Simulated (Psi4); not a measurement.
# GeF2 (SMILES [F][Ge][F]): BHLYP/def2-TZVPP

What is the vertical singlet–triplet gap of GeF2 at BHLYP/def2-TZVPP? 

The calculation is run with Psi4 1.11.

**1. The molecule**

GeF2 has 3 atoms, charge 0, and is taken as a singlet. SMILES: `[F][Ge][F]`. Geometry: relaxed at PBE0-D4/def2-TZVP.

Bond lengths: F1–Ge2 1.745 Å, Ge2–F3 1.745 Å. Angles: F1–Ge2–F3 97.2°.

**2. A single-point energy at BHLYP/def2-TZVPP**

job.in

```
memory 1600 MB

molecule molecule1 {
  0 1
  F     -0.675900    -1.101800    -0.497500
  Ge     0.637500    -0.295200     0.320200
  F      0.027600     1.332100     0.164100
  units angstrom
  symmetry c1
}

set puream true
set e_convergence 1e-09
set d_convergence 1e-08
set scf_type pk
set dft_radial_points 99
set dft_spherical_points 590

E, wfn = energy('bhhlyp/def2-TZVPP', return_wfn=True)
oeprop(wfn, 'DIPOLE', 'QUADRUPOLE', 'MAYER_INDICES', title='BHHLYP')
```

Command:

```sh
$ psi4 -n 1 job.in job.out
```

job.out:

```text
[...]
  Running in c1 symmetry.
[...]
  Nuclear repulsion =  191.062717603408373
[...]
  Multiplicity = 1
[...]
  Nalpha       = 25
  Nbeta        = 25
[...]
    Number of basis functions: 110
[...]
   @RKS iter   1: -2275.64822315241236   -3.00586e+00   2.52800e-02 ADIIS/DIIS
[...]
   @RKS iter  11: -2276.77023873804092   -9.09495e-13   8.73831e-09 DIIS
[...]
    Orbital Energies [Eh]
    ---------------------
    Doubly Occupied:
       1A   -401.289632     2A    -50.740463     3A    -45.097839
       4A    -45.095910     5A    -45.095109     6A    -25.281695
       7A    -25.281679     8A     -6.651789     9A     -4.751731
      10A     -4.746453    11A     -4.743311    12A     -1.451835
      13A     -1.448579    14A     -1.440479    15A     -1.437248
      16A     -1.432569    17A     -1.318277    18A     -1.290313
      19A     -0.640229    20A     -0.545274    21A     -0.523981
      22A     -0.519252    23A     -0.495544    24A     -0.484894
      25A     -0.373036
[...]
  @RKS Final Energy: -2276.77023873804092
   => Energetics <=
    Nuclear Repulsion Energy =            191.0627176034083732
    One-Electron Energy =               -3555.0017115188188654
    Two-Electron Energy =                1138.3640978374310180
    DFT Exchange-Correlation Energy =     -51.1953426600617476
    Empirical Dispersion Energy =           0.0000000000000000
    VV10 Nonlocal Energy =                  0.0000000000000000
    Total Energy =                      -2276.7702387380413711
[...]
 Multipole Moments:
 ------------------------------------------------------------------------------------
     Multipole            Electronic (a.u.)      Nuclear  (a.u.)        Total (a.u.)
 ------------------------------------------------------------------------------------
 L = 1.  Multiply by 2.5417464519 to convert [e a0] to [Debye]
 Dipole X            :          3.0791629           -2.0857990            0.9933639
 Dipole Y            :         -1.1787268            0.7983941           -0.3803327
 Dipole Z            :          0.0000000            0.0000000            0.0000000
 Magnitude           :                                                    1.0636845
 L = 2.  Multiply by 1.3450342976 to convert [e a0^2] to [Debye ang]
 Quadrupole XX       :        -83.0790444           61.8957661          -21.1832783
 Quadrupole XY       :        -19.1142614           18.4794557           -0.6348057
[...]
```

Wall time 7.2 s (1 thread of Intel Xeon 6975P-C (Granite Rapids), shared host); peak memory 0.55 GiB.

**3. The triplet, same level**

f2ge.xyz

```xyz
3
F2Ge
F     -0.675900    -1.101800    -0.497500
Ge     0.637500    -0.295200     0.320200
F      0.027600     1.332100     0.164100
```

f2ge.py

```python
import psi4

psi4.set_memory('1600 MB')
psi4.set_num_threads(1)
psi4.set_output_file('psi4.out', False)

with open('f2ge.xyz') as f:
    atoms = ''.join(f.readlines()[2:])
molecule = psi4.geometry('0 3\n' + atoms + 'symmetry c1\nno_reorient\nno_com')

options = {'basis': 'def2-TZVPP', 'reference': 'uks', 'puream': True, 'e_convergence': 1e-09, 'd_convergence': 1e-08, 'scf_type': 'pk', 'dft_radial_points': 99, 'dft_spherical_points': 590, 'maxiter': 200}
psi4.set_options(options)

energy_value, wavefunction = psi4.energy('BHHLYP', molecule=molecule, return_wfn=True)
psi4.oeprop(wavefunction, 'MAYER_INDICES', 'MULLIKEN_CHARGES', 'LOWDIN_CHARGES')
print('E =', round(energy_value, 9))
```

Command:

```sh
$ python f2ge.py
```

psi4.out (excerpt; [...] marks lines left out):

```text
[...]
  Running in c1 symmetry.
[...]
  Nuclear repulsion =  191.062717603408316
[...]
  Multiplicity = 3
[...]
  Nalpha       = 26
  Nbeta        = 24
[...]
    Number of basis functions: 110
[...]
   @UKS iter   1: -2275.45798763720722   -2.81562e+00   2.55224e-02 ADIIS/DIIS
[...]
   @UKS iter  14: -2276.63389529155756   -3.63798e-12   3.41936e-09 DIIS
[...]
   @S^2 Observed:                2.005780149E+00
[...]
  @UKS Final Energy: -2276.63389529155756
   => Energetics <=
    Nuclear Repulsion Energy =            191.0627176034083163
    One-Electron Energy =               -3553.9579222754550756
    Two-Electron Energy =                1137.4326059680097387
    DFT Exchange-Correlation Energy =     -51.1712965875202670
    Empirical Dispersion Energy =           0.0000000000000000
    VV10 Nonlocal Energy =                  0.0000000000000000
    Total Energy =                      -2276.6338952915575646
[...]
 Multipole Moments:
 ------------------------------------------------------------------------------------
     Multipole            Electronic (a.u.)      Nuclear  (a.u.)        Total (a.u.)
 ------------------------------------------------------------------------------------
 L = 1.  Multiply by 2.5417464519 to convert [e a0] to [Debye]
 Dipole X            :        -26.5572110           27.5244279            0.9672169
 Dipole Y            :         13.5214885          -13.9342735           -0.4127850
 Dipole Z            :        -13.2028656           13.6925776            0.4897120
 Magnitude           :                                                    1.1600508
[...]
  Mulliken Charges: (a.u.)
   Center  Symbol    Alpha    Beta     Spin     Total
       1     F     4.75270  4.60467  0.14802 -0.35737
       2    GE    16.49458 14.79065  1.70394  0.71477
       3     F     4.75272  4.60468  0.14804 -0.35740
   Total alpha = 26.00000, Total beta = 24.00000, Total charge =  0.00000
  Lowdin Charges: (a.u.)
   Center  Symbol    Alpha    Beta     Spin     Total
       1     F     4.66291  4.49584  0.16706 -0.15875
       2    GE    16.67416 15.00830  1.66587  0.31754
       3     F     4.66293  4.49586  0.16707 -0.15879
[...]
```

The script printed:

```text
E = -2276.633895292
```

It took 11 s on 1 thread of Intel Xeon 6975P-C (Granite Rapids), shared host; peak memory 0.55 GiB.

**4. Results**

Level: BHLYP/def2-TZVPP.

```
                                        quantity           value
                           singlet: total energy  -2276.77024 Eh
                          singlet: dipole moment          2.70 D
                            singlet: HOMO energy       -10.15 eV
                            singlet: LUMO energy        -1.79 eV
                          singlet: HOMO–LUMO gap         8.36 eV
                           triplet: total energy  -2276.63390 Eh
                          triplet: dipole moment          2.95 D
     triplet: HOMO energy (highest over α and β)        -6.50 eV
      triplet: LUMO energy (lowest over α and β)        -5.57 eV
                                   triplet: ⟨S²⟩           2.006
vertical energy of the triplet above the singlet        3.710 eV
```

In words: At this shape the triplet lies 3.71 eV (358 kJ/mol) above the singlet.
